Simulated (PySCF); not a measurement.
# doublet GeS− at 3 levels

Aim: a comparison of 3 runs (UHF/STO-3G, U-wB97M-V/aug-cc-pVTZ, UM06-2X/aug-cc-pVTZ) of doublet GeS−. 

The calculation is run with PySCF 2.14.0.

3 further runs of the same task are left out: 3 set aside as unsound or not needed.

## (1) The structure to begin with

The species is GeS− (2 atoms), meant as a doublet with charge -1. As SMILES of the parent species, `[S+]#[Ge-]`. The bond length is the one measured for the parent species. That shape belongs to the parent species and isn't relaxed for this state.

Bond lengths: S1–Ge2 2.012 Å.

## (2) The energy at UHF/STO-3G (run 1)

Input file calc.py:

```python
from pyscf import gto, scf

molecule = gto.Mole()
molecule.atom = '''
S    0.000000   0.000000   0.000000
Ge   0.000000   0.000000   2.012086
'''
molecule.spin = 1
molecule.verbose = 3
molecule.max_memory = 1860
molecule.basis = 'sto-3g'
molecule.charge = -1
molecule.build()

myscf = scf.UHF(molecule)
myscf.conv_tol = 1e-10
myscf.kernel()
if not myscf.converged:
    myscf = myscf.newton().run(myscf.mo_coeff, myscf.mo_occ)

e_final = myscf.e_tot
print(f'total energy: {e_final:.8f} hartree')
```

Command:

```
OMP_NUM_THREADS=1 python calc.py
```

The program printed:

```text
converged SCF energy = -2444.71669504434  <S^2> = 1.0421212  2S+1 = 2.2734302
total energy: -2444.71669504 hartree
```

Run time: 0.62 s. Hardware: 1 thread of Arm Neoverse V2, shared host; peak memory 0.099 GiB.

## (3) A single-point energy at U-wB97M-V/aug-cc-pVTZ (run 2)

Input file run.py:

```python
from pyscf import gto, dft

mol = gto.M(
    atom=[
    ('S', (0.000000, 0.000000, 0.000000)),
    ('Ge', (0.000000, 0.000000, 2.012086)),
],
    max_memory=1860,
    basis='aug-cc-pvtz',
    spin=1,
    verbose=4,
    charge=-1,
)

ks = dft.UKS(mol, xc='wb97m-v')
ks.nlcgrids.level = 1
ks.conv_tol = 1e-10
ks.grids.level = 5
ks.kernel()
if not ks.converged:
    ks = ks.newton().run(ks.mo_coeff, ks.mo_occ)

etot = ks.e_tot
print('Final energy', etot)
```

Command:

```
OMP_NUM_THREADS=1 python run.py
```

The program printed:

```text
PySCF version 2.14.0

[INPUT] num. atoms = 2
[INPUT] num. electrons = 49
[INPUT] charge = -1
[INPUT] spin (= nelec alpha-beta = 2S) = 1
[INPUT] symmetry False subgroup None
[INPUT] Mole.unit = angstrom
[INPUT] Symbol           X                Y                Z      unit          X                Y                Z       unit  Magmom
[INPUT]  1 S      0.000000000000   0.000000000000   0.000000000000 AA    0.000000000000   0.000000000000   0.000000000000 Bohr   0.0
[INPUT]  2 Ge     0.000000000000   0.000000000000   2.012086000000 AA    0.000000000000   0.000000000000   3.802291479072 Bohr   0.0

nuclear repulsion = 134.655641951209
number of shells = 27
number of NR pGTOs = 202
number of NR cGTOs = 109
basis = aug-cc-pvtz
ecp = {}

[... 42 lines left out ...]
[... the frontier-level lines of each cycle are left out ...]
[... 3 lines left out ...]
[... 58 lines left out ...]
converged SCF energy = -2475.17120728241  <S^2> = 0.75336249  2S+1 = 2.0033597
Final energy -2475.171207282408
```

It took 78 s on 1 thread of Arm Neoverse V2, shared host; peak memory 0.6 GiB.

## (4) A single-point energy at UM06-2X/aug-cc-pVTZ (run 3)

Input file job.py:

```python
from pyscf import gto, dft

molecule = gto.M(
    atom='S 0.000000 0.000000 0.000000; Ge 0.000000 0.000000 2.012086',
    verbose=3,
    charge=-1,
    basis='aug-cc-pvtz',
    spin=1,
    max_memory=1860,
)

calc0 = dft.UKS(molecule, xc='m06-2x')
calc0.grids.level = 5
calc0.conv_tol = 1e-10
calc0.kernel()
if not calc0.converged:
    calc0 = calc0.newton().run(calc0.mo_coeff, calc0.mo_occ)

e_final = calc0.e_tot
print('Final energy', e_final)
```

Command:

```
OMP_NUM_THREADS=1 python job.py
```

The program printed:

```text
WARN: HOMO -0.0804042015874665 >= LUMO -0.0804042015874709

converged SCF energy = -2475.29020988679  <S^2> = 0.75849233  2S+1 = 2.0084744
Final energy -2475.290209886792
```

It took 41 s on 1 thread of Arm Neoverse V2, shared host; peak memory 0.6 GiB.

## (5) Overview of the runs

| run | level | integration grid | nlc grid | energy (Eh) | HOMO energy (eV) | LUMO energy (eV) | ⟨S²⟩ | wall time |
| --- | --- | --- | --- | --- | --- | --- | --- | --- |
| 1 | UHF/STO-3G | – | – | -2444.716695 | 5.19 | 13.82 | 1.042 | 0.62 s |
| 2 | U-wB97M-V/aug-cc-pVTZ | 5 | 1 | -2475.171207 | -0.42 | 3.68 | 0.753 | 78 s |
| 3 | UM06-2X/aug-cc-pVTZ | 5 | – | -2475.290210 | 0.48 | 3.08 | 0.758 | 41 s |

## (6) What came out

| quantity | value |
| --- | --- |
| run 3: total energy | -2475.29021 Eh |
| run 3: HOMO energy (highest over α and β) | 0.48 eV |
| run 3: LUMO energy (lowest over α and β) | 3.08 eV |
| run 3: ⟨S²⟩ | 0.758 |

What this shows: Totals of different functionals can't be ranked against each other. In runs 1, 3 the HOMO lies above zero, so the outermost electron may be held by the basis alone. In run 1 the basis is minimal, so the values are rough. Spin contamination of the reference: run 1 ⟨S²⟩ = 1.04. All runs together took 2 min, the longest 78 s.
